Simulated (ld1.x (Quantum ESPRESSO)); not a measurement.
**Molybdenum: generating and testing a PAW potential**

Do these settings give a usable potential? It is generated, then checked for transferability, scattering, ghosts and hardness.

Method: ld1.x (Quantum ESPRESSO) 7.5, LDA (PZ), scalar-relativistic.

## 1. Starting point

The settings as typed:

```
element                 : molybdenum (Mo, Z = 42)
type                    : PAW
frozen core             : [Ar] 3d10 4s2
valence charge          : 12
reference configuration : 4p6 4d5 5s1 5p0
partial waves           : 5s (bound): rcut 2.30, rcutus 3.05 bohr; 5s channel at 0.05 Ry: rcut 2.30, rcutus 3.05 bohr; 4p (bound): rcut 1.85, rcutus 2.40 bohr; 5p (bound, empty): rcut 1.85, rcutus 2.40 bohr; 4d (bound): rcut 1.45, rcutus 1.55 bohr; 4d channel at 0.7 Ry: rcut 1.45, rcutus 1.55 bohr
local potential         : all-electron potential smoothed inside 1.85 bohr (lloc = -1)
core correction         : Bessel-smoothed model core, default radius (core density twice the valence density)
augmentation charge     : PSQ, inside the norm-conserving radii
```

The nodes and maxima of the atom's own shells, from an earlier all-electron run, set the scale for the radii.

All-electron outer shells of the reference configuration (LDA (PZ), scalar-relativistic, ld1.x):

| shell | level (eV) | outermost node (bohr) | outermost maximum (bohr) |
| --- | --- | --- | --- |
| 3d | -221.32 | – | 0.32 |
| 4s | -64.42 | 0.51 | 0.99 |
| 4p | -38.59 | 0.52 | 1.06 |
| 5s | -4.33 | 1.34 | 2.93 |
| 4d | -3.94 | 0.53 | 1.38 |
| 5p | -1.16 | 1.54 | 4.05 |

## 2. Generating the potential

The input, Mo.in:

```
 &input
   title='Mo', zed=42., rel=1, dft='PZ', iswitch=3,
   config='[Kr] 4d5 5s1 5p0',
   nld=3, rlderiv=3.30, eminld=-5.0, emaxld=5.0, deld=0.02
 /
 &inputp
   pseudotype=3, lpaw=.true., tm=.true., lloc=-1, rcloc=1.85,
   nlcc=.true., new_core_ps=.true.,
   which_augfun='PSQ', rmatch_augfun_nc=.true.,
   file_pseudopw='Mo.UPF', file_wfcaegen='ae.wfc', file_wfcncgen='nc.wfc', file_beta='beta', file_chi='chi', file_wfcusgen='us.wfc'
 /
6
5S  1  0   1.00   0.00  2.30  3.05  0.0
5S  1  0   0.00   0.05  2.30  3.05  0.0
4P  2  1   6.00   0.00  1.85  2.40  0.0
5P  3  1   0.00   0.00  1.85  2.40  0.0
4D  3  2   5.00   0.00  1.45  1.55  0.0
4D  3  2   0.00   0.70  1.45  1.55  0.0
 &test
   configts(1)='4p6 4d5 5s1 5p0'
 /
```

On the command line:

```sh
ld1.x < Mo.in > Mo.out
```

What the program wrote to Mo.out (without the banner and most projector matrices):

```text
     Program LD1 v.7.5
     --------------------------- All-electron run ----------------------------

     Mo
     scalar relativistic calculation

     atomic number is 42.00
     dft =PZ   lsd =0 sic =0 latt =0  beta=0.20 tr2=1.0E-14
     Exchange-correlation= PZ
                           (   1   1   0   0   0   0   0)
     mesh =1229 r(mesh) = 100.71859 a.u. xmin = -7.00 dx = 0.01250
     1 Ry =  13.60569312 eV, c = 137.03599908

     n l     nl                  e(Ry)          e(Ha)          e(eV)
     1 0     1S 1( 2.00)     -1454.9210      -727.4605    -19795.2089
     2 0     2S 1( 2.00)      -205.5373      -102.7687     -2796.4780
     2 1     2P 1( 6.00)      -183.8859       -91.9429     -2501.8949
     3 0     3S 1( 2.00)       -34.9437       -17.4719      -475.4333
     3 1     3P 1( 6.00)       -27.8490       -13.9245      -378.9046
     4 0     4S 1( 2.00)        -4.7350        -2.3675       -64.4234
     4 1     4P 1( 6.00)        -2.8362        -1.4181       -38.5886
     3 2     3D 1(10.00)       -16.2667        -8.1333      -221.3197
     4 2     4D 1( 5.00)        -0.2893        -0.1446        -3.9355
     5 0     5S 1( 1.00)        -0.3182        -0.1591        -4.3294
     5 1     5P 1( 0.00)        -0.0856        -0.0428        -1.1646

     final scf error:  1.6E-15 reached in  25 iterations

     Etot =   -8088.835692 Ry,   -4044.417846 Ha, -110054.216145 eV

     Ekin =    8337.855081 Ry,    4168.927541 Ha,  113442.297540 eV
     Encl =  -19502.610958 Ry,   -9751.305479 Ha, -265346.539798 eV
     Eh   =    3314.330119 Ry,    1657.165059 Ha,   45093.758502 eV
     Exc  =    -238.409933 Ry,    -119.204967 Ha,   -3243.732389 eV

     normalization and overlap integrals

     s(1S/1S) =  1.000000  <r> =   0.0352  <r2> =    0.0017  r(max) =   0.0229
     s(2S/2S) =  1.000000  <r> =   0.1539  <r2> =    0.0279  r(max) =   0.1303
     s(2P/2P) =  1.000000  <r> =   0.1340  <r2> =    0.0219  r(max) =   0.1041
     s(3S/3S) =  1.000000  <r> =   0.4297  <r2> =    0.2116  r(max) =   0.3819
     s(3P/3P) =  1.000000  <r> =   0.4312  <r2> =    0.2165  r(max) =   0.3771
     s(4S/4S) =  1.000000  <r> =   1.1060  <r2> =    1.3889  r(max) =   0.9874
     s(4P/4P) =  1.000000  <r> =   1.2369  <r2> =    1.7592  r(max) =   1.0643
     s(3D/3D) =  1.000000  <r> =   0.4156  <r2> =    0.2078  r(max) =   0.3206
     s(4D/4D) =  1.000000  <r> =   2.0033  <r2> =    5.0833  r(max) =   1.3838
     s(5S/5S) =  1.000000  <r> =   3.5465  <r2> =   14.4733  r(max) =   2.9295
     s(5P/5P) =  1.000000  <r> =   5.1486  <r2> =   31.2714  r(max) =   4.0545

     ------------------------ End of All-electron run ------------------------

     --------------------- Generating PAW atomic setup --------------------

      Generating local potential from pseudized AE potential:
      Matching radius rcloc =   1.8500

      Local pseudo, rcloc= 1.845 Estimated cut-off energy=     7.36 Ry

      Computing core charge for nlcc:

       r > 0.76 : true rho core
      Core charge pseudized with two Bessel functions
      Integrated core pseudo-charge :  14.54
      Wfc-us  5S rcutus= 3.041  Estimated cut-off energy=     4.87 Ry
      Wfc-us  5S rcutus= 3.041  Estimated cut-off energy=     5.49 Ry
      Wfc-us  4P rcutus= 2.429  Estimated cut-off energy=    14.93 Ry
      Wfc-us  5P rcutus= 2.429  Estimated cut-off energy=    28.09 Ry
      Wfc-us  4D rcutus= 1.549  Estimated cut-off energy=    46.70 Ry
      Wfc-us  4D rcutus= 1.549  Estimated cut-off energy=    49.18 Ry

     Required augmentation: PSQ   radius:    3.050000

     Q pseudized with Bessel functions
     Expected ecutrho=     204.7813 due to l1=  2   l2=  2

     Estimated PAW energy = -315.402286 Ryd

     The PAW screened D coefficients
     0.91359     0.81485     0.00000     0.00000     0.00000     0.00000
     0.81485     0.72792     0.00000     0.00000     0.00000     0.00000
     0.00000     0.00000    -1.74161     0.64196     0.00000     0.00000
     0.00000     0.00000     0.64196     0.29327     0.00000     0.00000
     0.00000     0.00000     0.00000     0.00000    -0.40804    -0.35144
     0.00000     0.00000     0.00000     0.00000    -0.35144    -0.29954

     The PAW descreened D coefficients (US)
     0.57071     0.48240     0.00000     0.00000     0.00000     0.00000
     0.48240     0.40731     0.00000     0.00000     0.00000     0.00000
     0.00000     0.00000     2.63855    -0.24891     0.00000     0.00000
     0.00000     0.00000    -0.24891    -2.15157     0.00000     0.00000
     0.00000     0.00000     0.00000     0.00000    -0.19571    -0.16178
     0.00000     0.00000     0.00000     0.00000    -0.16178    -0.12682

     ------------------- End of pseudopotential generation -------------------

     [... the all-electron block is printed once more ...]


     Computing logarithmic derivative in   3.29894
     Computing logarithmic derivative in   3.29894
     Computing the partial wave expansion
     R is outside the sphere for l=    0 j= 0.00
     R is outside the sphere for l=    0 j= 0.00
     R is outside the sphere for l=    1 j= 0.00
     R is outside the sphere for l=    1 j= 0.00
     R is outside the sphere for l=    2 j= 0.00
     R is outside the sphere for l=    2 j= 0.00

     ---------------------- Testing the pseudopotential ----------------------

     Mo
     scalar relativistic calculation

     atomic number is 42.00   valence charge is 12.00
     dft = SLA  PZ   NOGX NOGC   lsd =0 sic =0 latt =0  beta=0.20 tr2=1.0E-14
     mesh =1229 r(mesh) = 100.71859 xmin = -7.00 dx = 0.01250

     n l     nl             e AE (Ry)        e PS (Ry)    De AE-PS (Ry)
     2 1     4P   1( 6.00)       -2.83621       -2.83621        0.00000
     3 2     4D   1( 5.00)       -0.28925       -0.28925        0.00000
     1 0     5S   1( 1.00)       -0.31821       -0.31821        0.00000
     3 1     5P   1( 0.00)       -0.08560       -0.08560       -0.00000

     eps = 1.6E-15  iter =  3

     Etot =   -8088.835692 Ry,   -4044.417846 Ha, -110054.216145 eV
     Etotps =  -315.402289 Ry,    -157.701144 Ha,   -4291.266751 eV

     Ekin =     149.364960 Ry,      74.682480 Ha,    2032.213808 eV
     Encl =    -304.720587 Ry,    -152.360293 Ha,   -4145.934791 eV
     Ehrt =      78.363269 Ry,      39.181635 Ha,    1066.186594 eV
     Ecxc =    -238.409931 Ry,    -119.204966 Ha,   -3243.732361 eV
     (Ecc =     -44.254260 Ry,     -22.127130 Ha,    -602.109884 eV)

     ---------------------- End of pseudopotential test ----------------------
```

Run time: 4.7 s. Hardware: 1 thread, shared host. This counts the later configuration tests of the new file too.

Partial waves on a coarse radial grid (AE all-electron, PS pseudo):

```csv
r (bohr),4p AE,4p PS,5p AE,5p PS
0.152,0.0489,0.0213,0.0092,0.0390
0.305,-0.5353,0.0827,-0.1081,0.1467
0.458,-0.2371,0.1758,-0.0413,0.2954
0.610,0.3093,0.2869,0.0728,0.4460
0.762,0.7318,0.4018,0.1528,0.5621
0.915,0.9570,0.5066,0.1818,0.6163
1.068,1.0189,0.5875,0.1682,0.5958
1.220,0.9779,0.6359,0.1271,0.5076
1.372,0.8828,0.6486,0.0706,0.3720
1.525,0.7657,0.6270,0.0074,0.2153
1.678,0.6467,0.5771,-0.0565,0.0649
1.830,0.5368,0.5086,-0.1172,-0.0601
1.982,0.4397,0.4316,-0.1735,-0.1541
2.135,0.3561,0.3550,-0.2247,-0.2211
2.288,0.2863,0.2863,-0.2701,-0.2700
2.440,0.2291,0.2291,-0.3096,-0.3096
2.592,0.1825,0.1825,-0.3438,-0.3438
2.745,0.1447,0.1447,-0.3731,-0.3731
2.898,0.1143,0.1143,-0.3977,-0.3977
3.050,0.0903,0.0903,-0.4179,-0.4179
3.202,0.0712,0.0712,-0.4343,-0.4343
3.355,0.0559,0.0559,-0.4472,-0.4472
3.508,0.0438,0.0438,-0.4568,-0.4568
3.660,0.0344,0.0344,-0.4636,-0.4636
3.812,0.0269,0.0269,-0.4679,-0.4679
3.965,0.0211,0.0211,-0.4699,-0.4699
```

[end of part 1 of 2]
